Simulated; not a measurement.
**C3H9BO3: relaxing the atoms and harmonic vibrations**

Aim: for C3H9BO3, 3 runs in a chain (relaxing the atoms and harmonic vibrations).

Program: an electronic-structure code. Level of theory: DFT PBE+D3(BJ), Gaussian basis def2-SVP, and further levels as typed in the inputs. These are calculated values, not measurements.

## 1. Starting point

Bond lengths (14 of 15 bonds, heavy atoms first): C1–O2 1.408 Å, O2–B3 1.476 Å, B3–O4 1.476 Å, O4–C5 1.408 Å, B3–O6 1.476 Å, O6–C7 1.408 Å, C1–H8 1.113 Å, C1–H9 1.109 Å, C1–H10 1.112 Å, C5–H11 1.113 Å, C5–H12 1.109 Å, C5–H13 1.112 Å, C7–H14 1.113 Å, C7–H15 1.109 Å. Angles (14 of 24 angles, heavy atoms first): C1–O2–B3 109.6°, O2–B3–O4 119.0°, O2–B3–O6 119.0°, O4–B3–O6 119.0°, B3–O4–C5 109.6°, B3–O6–C7 109.6°, O2–C1–H8 112.7°, O2–C1–H9 108.3°, O2–C1–H10 111.1°, O4–C5–H11 112.7°, O4–C5–H12 108.3°, O4–C5–H13 111.1°, O6–C7–H14 112.7°, O6–C7–H15 108.3°.

Coordinates:

```xyz
16

C     0.3084   -2.0449    0.2211
O     0.0759   -1.2623    1.3678
B    -0.0281    0.1594    0.9856
O    -1.3542    0.8072    0.9924
C    -1.9273    0.7256   -0.2906
O     1.1814    1.0037    1.0330
C     1.6288    1.2634   -0.2761
H    -0.4655   -1.8949   -0.5648
H     0.2651   -3.1136    0.5152
H     1.3264   -1.8634   -0.1878
H    -1.2728    1.1564   -1.0812
H    -2.8648    1.3187   -0.2908
H    -2.2077   -0.3216   -0.5380
H     1.8098    0.3333   -0.8601
H     2.5993    1.7969   -0.2121
H     0.9253    1.9362   -0.8136
```

## 2. Relaxing the atoms: C3H9BO3

The input, input.yaml:

```yaml
relax:
  f_tol: 0.01
  max_steps: 200
crystal:
  periodic: [false, false, false]
  atoms:
    - { symbol: C, position_ang: [0.30837, -2.044856, 0.221109] }
    - { symbol: O, position_ang: [0.075902, -1.262333, 1.367843] }
    - { symbol: B, position_ang: [-0.02814, 0.159361, 0.985648] }
    - { symbol: O, position_ang: [-1.354155, 0.807243, 0.992401] }
    - { symbol: C, position_ang: [-1.927304, 0.725564, -0.290647] }
    - { symbol: O, position_ang: [1.181375, 1.003719, 1.033027] }
    - { symbol: C, position_ang: [1.628801, 1.263413, -0.276077] }
    - { symbol: H, position_ang: [-0.465467, -1.89491, -0.564837] }
    - { symbol: H, position_ang: [0.265089, -3.113637, 0.515186] }
    - { symbol: H, position_ang: [1.326374, -1.863432, -0.187805] }
    - { symbol: H, position_ang: [-1.272806, 1.15641, -1.081232] }
    - { symbol: H, position_ang: [-2.864767, 1.318698, -0.290801] }
    - { symbol: H, position_ang: [-2.207723, -0.321644, -0.537983] }
    - { symbol: H, position_ang: [1.809826, 0.333293, -0.860136] }
    - { symbol: H, position_ang: [2.599327, 1.796923, -0.212115] }
    - { symbol: H, position_ang: [0.925298, 1.936189, -0.813583] }
basis:
  gaussian: { orbitals: def2-SVP }
hamiltonian:
  xc: pbe
  dispersion: d3bj
```

Started as:

```sh
$ dft run input.yaml --threads 2 --pin off --max-ram 6144MiB --backend cpu --events-out ev --progress --plain --runs-dir out
```

What it wrote:

```text
Warning: RAYON_NUM_THREADS=2 ignored (pool sized by the plan → 2); use --threads N
The last accepted step is kept in <dir> (removed where the run ends without a failure and the disk answers)
Engine: dft, x86_64-unknown-linux-gnu
Functional definition: PBE
  parameter kappa = 0.804
  parameter beta = 0.06672455060314922
  exchange = pbe_x(kappa = kappa, mu = beta*pi^2/3)
  correlation = pbe_c(beta = beta)
1579 factors; their error is unknown
mean field evaluation 1: about -10043.2526 eV, gradient 7.9e1 eV
mean field evaluation 2: about -10015.6018 eV, gradient 1.4e2 eV
mean field evaluation 4: about -10056.7807 eV, gradient 6.9e0 eV
mean field evaluation 8: about -10056.8225 eV, gradient 2.0e-1 eV
mean field evaluation 16: about -10056.8226 eV, gradient 4.1e-5 eV
mean field -10056.82261463 eV, -369.5814143285 hartree, gradient 4.1e-5 eV, S^2 0.000000; 0 other end points of the search recorded, 0 dependent functions left out
the calculation of the forces begins
reference -10056.82265236 eV, -369.5814157150 hartree; 28, 28 occupied and 115, 115 virtual orbitals, 1579 factors
relax step   1: F+E_penalty+E_count = -10057.13231076 eV  Δ(F+E_penalty+E_count) = +0.000e0 eV  max|allowed force component| = 3.198e0 eV/Å  Δτ_max = 0.0000 Å  (28 SCF iters, accepted)
these checks for a lower state are left out or cut short: starts, cluster_reference, orbital_swaps, neighbouring_geometries, increment
1579 factors; their error is unknown
mean field -10057.32675129 eV, -369.5999410091 hartree, gradient 1.8e-5 eV, S^2 0.000000; 0 other end points of the search recorded, 0 dependent functions left out
the calculation of the forces begins
reference -10057.32678895 eV, -369.5999423929 hartree; 28, 28 occupied and 115, 115 virtual orbitals, 1579 factors
relax step   2: F+E_penalty+E_count = -10057.63977179 eV  Δ(F+E_penalty+E_count) = -5.075e-1 eV  max|allowed force component| = 1.970e0 eV/Å  Δτ_max = 0.1907 Å  (35 SCF iters, accepted)
these checks for a lower state are left out or cut short: starts, cluster_reference, orbital_swaps, neighbouring_geometries, increment
1579 factors; their error is unknown
mean field evaluation 32: about -10057.6357 eV, gradient 1.4e-5 eV
mean field -10057.63566492 eV, -369.6112933757 hartree, gradient 1.4e-5 eV, S^2 0.000000; 0 other end points of the search recorded, 0 dependent functions left out
the calculation of the forces begins
reference -10057.63570357 eV, -369.6112947959 hartree; 28, 28 occupied and 115, 115 virtual orbitals, 1579 factors
relax step   3: F+E_penalty+E_count = -10057.94041842 eV  Δ(F+E_penalty+E_count) = -3.006e-1 eV  max|allowed force component| = 9.854e-1 eV/Å  Δτ_max = 0.1856 Å  (33 SCF iters, accepted)
these checks for a lower state are left out or cut short: starts, cluster_reference, orbital_swaps, neighbouring_geometries, increment
1579 factors; their error is unknown
mean field -10057.98862719 eV, -369.6242644998 hartree, gradient 1.2e-5 eV, S^2 0.000000; 0 other end points of the search recorded, 0 dependent functions left out
the calculation of the forces begins
reference -10057.98866588 eV, -369.6242659214 hartree; 28, 28 occupied and 115, 115 virtual orbitals, 1579 factors
relax step   4: F+E_penalty+E_count = -10058.29589878 eV  Δ(F+E_penalty+E_count) = -3.555e-1 eV  max|allowed force component| = 1.116e0 eV/Å  Δτ_max = 0.2000 Å  (35 SCF iters, accepted)
these checks for a lower state are left out or cut short: starts, cluster_reference, orbital_swaps, neighbouring_geometries, increment
1579 factors; their error is unknown
mean field -10058.23740085 eV, -369.6334067630 hartree, gradient 1.2e-5 eV, S^2 0.000000; 0 other end points of the search recorded, 0 dependent functions left out
the calculation of the forces begins
reference -10058.23743984 eV, -369.6334081958 hartree; 28, 28 occupied and 115, 115 virtual orbitals, 1579 factors
relax step   5: F+E_penalty+E_count = -10058.53750452 eV  Δ(F+E_penalty+E_count) = -2.416e-1 eV  max|allowed force component| = 8.681e-1 eV/Å  Δτ_max = 0.1998 Å  (35 SCF iters, accepted)
these checks for a lower state are left out or cut short: starts, cluster_reference, orbital_swaps, neighbouring_geometries, increment
1579 factors; their error is unknown
mean field -10058.44815852 eV, -369.6411519647 hartree, gradient 1.2e-5 eV, S^2 0.000000; 0 other end points of the search recorded, 0 dependent functions left out
the calculation of the forces begins
reference -10058.44819776 eV, -369.6411534066 hartree; 28, 28 occupied and 115, 115 virtual orbitals, 1579 factors
relax step   6: F+E_penalty+E_count = -10058.74133140 eV  Δ(F+E_penalty+E_count) = -2.038e-1 eV  max|allowed force component| = 3.981e-1 eV/Å  Δτ_max = 0.1998 Å  (35 SCF iters, accepted)
these checks for a lower state are left out or cut short: starts, cluster_reference, orbital_swaps, neighbouring_geometries, increment
1579 factors; their error is unknown
mean field evaluation 64: about -10058.6095 eV, gradient 1.3e-5 eV
mean field -10058.60948680 eV, -369.6470806695 hartree, gradient 1.3e-5 eV, S^2 0.000000; 0 other end points of the search recorded, 0 dependent functions left out
the calculation of the forces begins
reference -10058.60952602 eV, -369.6470821110 hartree; 28, 28 occupied and 115, 115 virtual orbitals, 1579 factors
relax step   7: F+E_penalty+E_count = -10058.89687052 eV  Δ(F+E_penalty+E_count) = -1.555e-1 eV  max|allowed force component| = 3.431e-1 eV/Å  Δτ_max = 0.1998 Å  (34 SCF iters, accepted)
these checks for a lower state are left out or cut short: starts, cluster_reference, orbital_swaps, neighbouring_geometries, increment
1579 factors; their error is unknown
mean field -10058.73481983 eV, -369.6516865734 hartree, gradient 1.3e-5 eV, S^2 0.000000; 0 other end points of the search recorded, 0 dependent functions left out
the calculation of the forces begins
reference -10058.73485978 eV, -369.6516880414 hartree; 28, 28 occupied and 115, 115 virtual orbitals, 1579 factors
relax step   8: F+E_penalty+E_count = -10059.01686713 eV  Δ(F+E_penalty+E_count) = -1.200e-1 eV  max|allowed force component| = 2.369e-1 eV/Å  Δτ_max = 0.1996 Å  (32 SCF iters, accepted)
these checks for a lower state are left out or cut short: starts, cluster_reference, orbital_swaps, neighbouring_geometries, increment
1579 factors; their error is unknown
mean field -10058.81883837 eV, -369.6547741979 hartree, gradient 1.3e-5 eV, S^2 0.000000; 0 other end points of the search recorded, 0 dependent functions left out
the calculation of the forces begins
reference -10058.81887881 eV, -369.6547756841 hartree; 28, 28 occupied and 115, 115 virtual orbitals, 1579 factors
relax step   9: F+E_penalty+E_count = -10059.09854451 eV  Δ(F+E_penalty+E_count) = -8.168e-2 eV  max|allowed force component| = 8.611e-2 eV/Å  Δτ_max = 0.1999 Å  (33 SCF iters, accepted)
these checks for a lower state are left out or cut short: starts, cluster_reference, orbital_swaps, neighbouring_geometries, increment
1579 factors; their error is unknown
mean field -10058.84086059 eV, -369.6555834995 hartree, gradient 1.3e-5 eV, S^2 0.000000; 0 other end points of the search recorded, 0 dependent functions left out
the calculation of the forces begins
reference -10058.84090075 eV, -369.6555849753 hartree; 28, 28 occupied and 115, 115 virtual orbitals, 1579 factors
relax step  10: F+E_penalty+E_count = -10059.12050952 eV  Δ(F+E_penalty+E_count) = -2.197e-2 eV  max|allowed force component| = 4.185e-1 eV/Å  Δτ_max = 0.2000 Å  (35 SCF iters, accepted)
these checks for a lower state are left out or cut short: starts, cluster_reference, orbital_swaps, neighbouring_geometries, increment
1579 factors; their error is unknown
mean field evaluation 96: about -10058.8612 eV, gradient 1.6e-5 eV
mean field -10058.86118202 eV, -369.6563302984 hartree, gradient 1.6e-5 eV, S^2 0.000000; 0 other end points of the search recorded, 0 dependent functions left out
the calculation of the forces begins
reference -10058.86122236 eV, -369.6563317807 hartree; 28, 28 occupied and 115, 115 virtual orbitals, 1579 factors
relax step  11: F+E_penalty+E_count = -10059.13987118 eV  Δ(F+E_penalty+E_count) = -1.936e-2 eV  max|allowed force component| = 2.191e-2 eV/Å  Δτ_max = 0.0543 Å  (27 SCF iters, accepted)
these checks for a lower state are left out or cut short: starts, cluster_reference, orbital_swaps, neighbouring_geometries, increment
1579 factors; their error is unknown
mean field -10058.86178512 eV, -369.6563524617 hartree, gradient 1.3e-5 eV, S^2 0.000000; 0 other end points of the search recorded, 0 dependent functions left out
the calculation of the forces begins
reference -10058.86182543 eV, -369.6563539433 hartree; 28, 28 occupied and 115, 115 virtual orbitals, 1579 factors
relax step  12: F+E_penalty+E_count = -10059.14042231 eV  Δ(F+E_penalty+E_count) = -5.511e-4 eV  max|allowed force component| = 2.810e-3 eV/Å  Δτ_max = 0.0192 Å  (28 SCF iters, accepted)
these checks for a lower state are left out or cut short: starts, cluster_reference, orbital_swaps, neighbouring_geometries, increment
1579 factors; their error is unknown
mean field -10058.86177519 eV, -369.6563520967 hartree, gradient 1.3e-5 eV, S^2 0.000000; 0 other end points of the search recorded, 0 dependent functions left out
the calculation of the forces begins
reference -10058.86181544 eV, -369.6563535762 hartree; 28, 28 occupied and 115, 115 virtual orbitals, 1579 factors
relax step  13: F+E_penalty+E_count = -10059.14045099 eV  Δ(F+E_penalty+E_count) = -2.868e-5 eV  max|allowed force component| = 3.184e-2 eV/Å  Δτ_max = 0.0210 Å  (28 SCF iters, accepted)
these checks for a lower state are left out or cut short: starts, cluster_reference, orbital_swaps, neighbouring_geometries, increment
1579 factors; their error is unknown
mean field -10058.86189855 eV, -369.6563566303 hartree, gradient 8.2e-6 eV, S^2 0.000000; 0 other end points of the search recorded, 0 dependent functions left out
the calculation of the forces begins
reference -10058.86193884 eV, -369.6563581109 hartree; 28, 28 occupied and 115, 115 virtual orbitals, 1579 factors
relax step  14: F+E_penalty+E_count = -10059.14048294 eV  Δ(F+E_penalty+E_count) = -3.195e-5 eV  max|allowed force component| = 2.406e-2 eV/Å  Δτ_max = 0.0031 Å  (23 SCF iters, accepted)
these checks for a lower state are left out or cut short: starts, cluster_reference, orbital_swaps, neighbouring_geometries, increment
1579 factors; their error is unknown
mean field -10058.86189321 eV, -369.6563564342 hartree, gradient 8.4e-6 eV, S^2 0.000000; 0 other end points of the search recorded, 0 dependent functions left out
the calculation of the forces begins
reference -10058.86193349 eV, -369.6563579144 hartree; 28, 28 occupied and 115, 115 virtual orbitals, 1579 factors
relax step  15: F+E_penalty+E_count = -10059.14053513 eV  Δ(F+E_penalty+E_count) = -5.219e-5 eV  max|allowed force component| = 5.193e-4 eV/Å  Δτ_max = 0.0038 Å  (23 SCF iters, accepted)
1579 factors; their error is unknown
mean field evaluation 128: about -10058.8517 eV, gradient 5.6e0 eV
mean field -10058.86189321 eV, -369.6563564342 hartree, gradient 1.0e-5 eV, S^2 0.000000; 1 other end points of the search recorded, 0 dependent functions left out
the calculation of the forces begins
reference -10058.86193349 eV, -369.6563579144 hartree; 28, 28 occupied and 115, 115 virtual orbitals, 1579 factors
Total energy: -10059.14057541 eV, -369.6665978161 hartree
Atom 0 at     0.384233    -2.375134     0.398056 Å, force     0.000205    -0.000051     0.000093 eV/Å
Atom 1 at    -0.478927    -1.274557     0.178013 Å, force    -0.000251    -0.000071     0.000519 eV/Å
Atom 2 at     0.000449    -0.003021    -0.018978 Å, force     0.000048    -0.000064    -0.000369 eV/Å
Atom 3 at    -0.873930     1.038783    -0.207361 Å, force    -0.000130     0.000442     0.000459 eV/Å
Atom 4 at    -2.277208     0.850417    -0.198403 Å, force    -0.000151    -0.000233     0.000143 eV/Å
Atom 5 at     1.353807     0.228849    -0.013920 Å, force     0.000153    -0.000098     0.000427 eV/Å
Atom 6 at     1.892718     1.526223    -0.190422 Å, force    -0.000165     0.000368     0.000076 eV/Å
Atom 7 at     0.400927    -3.033870    -0.497498 Å, force     0.000074     0.000161    -0.000270 eV/Å
Atom 8 at     0.002367    -2.970857     1.253513 Å, force     0.000041    -0.000156    -0.000202 eV/Å
Atom 9 at     1.422835    -2.051698     0.616081 Å, force    -0.000181    -0.000083     0.000000 eV/Å
Atom 10 at    -2.683943     0.953396    -1.228047 Å, force     0.000175    -0.000205    -0.000214 eV/Å
Atom 11 at    -2.744960     1.633999     0.433853 Å, force    -0.000112     0.000052    -0.000218 eV/Å
Atom 12 at    -2.559960    -0.148332     0.193237 Å, force     0.000050     0.000275    -0.000050 eV/Å
Atom 13 at     2.371693     1.608860    -1.190387 Å, force    -0.000161    -0.000161    -0.000211 eV/Å
Atom 14 at     2.673894     1.703042     0.578394 Å, force     0.000124     0.000103    -0.000170 eV/Å
Atom 15 at     1.116003     2.313903    -0.106134 Å, force     0.000281    -0.000279    -0.000013 eV/Å
Dipole moment:    -0.000271     0.001740     0.010673 e Å
```

Wall time 2.8 min (2 threads of Intel Xeon at 2.50GHz (Skylake/Cascade Lake), shared host); peak memory 0.2 GiB.

The steps of the relaxation:

```csv
step,energy from step 1 (eV),largest force component (eV/Å)
1,0.0000,3.1985
2,-0.5075,1.9697
3,-0.8081,0.9854
4,-1.1636,1.1159
5,-1.4052,0.8681
6,-1.6090,0.3981
7,-1.7646,0.3431
8,-1.8846,0.2369
9,-1.9662,0.0861
10,-1.9882,0.4184
11,-2.0076,0.0219
12,-2.0081,0.0028
13,-2.0081,0.0318
14,-2.0082,0.0241
15,-2.0082,0.0005
```

Step 1 is the start.

Before: Bond lengths (14 of 15 bonds, heavy atoms first): C1–O2 1.408 Å, O2–B3 1.476 Å, B3–O4 1.476 Å, O4–C5 1.408 Å, B3–O6 1.476 Å, O6–C7 1.408 Å, C1–H8 1.113 Å, C1–H9 1.109 Å, C1–H10 1.112 Å, C5–H11 1.113 Å, C5–H12 1.109 Å, C5–H13 1.112 Å, C7–H14 1.113 Å, C7–H15 1.109 Å. Angles (14 of 24 angles, heavy atoms first): C1–O2–B3 109.6°, O2–B3–O4 119.0°, O2–B3–O6 119.0°, O4–B3–O6 119.0°, B3–O4–C5 109.6°, B3–O6–C7 109.6°, O2–C1–H8 112.7°, O2–C1–H9 108.3°, O2–C1–H10 111.1°, O4–C5–H11 112.7°, O4–C5–H12 108.3°, O4–C5–H13 111.1°, O6–C7–H14 112.7°, O6–C7–H15 108.3°.

After: Bond lengths (14 of 15 bonds, heavy atoms first): C1–O2 1.416 Å, O2–B3 1.373 Å, B3–O4 1.373 Å, O4–C5 1.416 Å, B3–O6 1.373 Å, O6–C7 1.416 Å, C1–H8 1.112 Å, C1–H9 1.110 Å, C1–H10 1.109 Å, C5–H11 1.112 Å, C5–H12 1.110 Å, C5–H13 1.109 Å, C7–H14 1.112 Å, C7–H15 1.110 Å. Angles (14 of 24 angles, heavy atoms first): C1–O2–B3 122.0°, O2–B3–O4 120.0°, O2–B3–O6 120.0°, O4–B3–O6 120.0°, B3–O4–C5 122.0°, B3–O6–C7 122.0°, O2–C1–H8 110.2°, O2–C1–H9 109.1°, O2–C1–H10 112.0°, O4–C5–H11 110.1°, O4–C5–H12 109.1°, O4–C5–H13 112.0°, O6–C7–H14 110.1°, O6–C7–H15 109.1°.

[end of part 1 of 3]
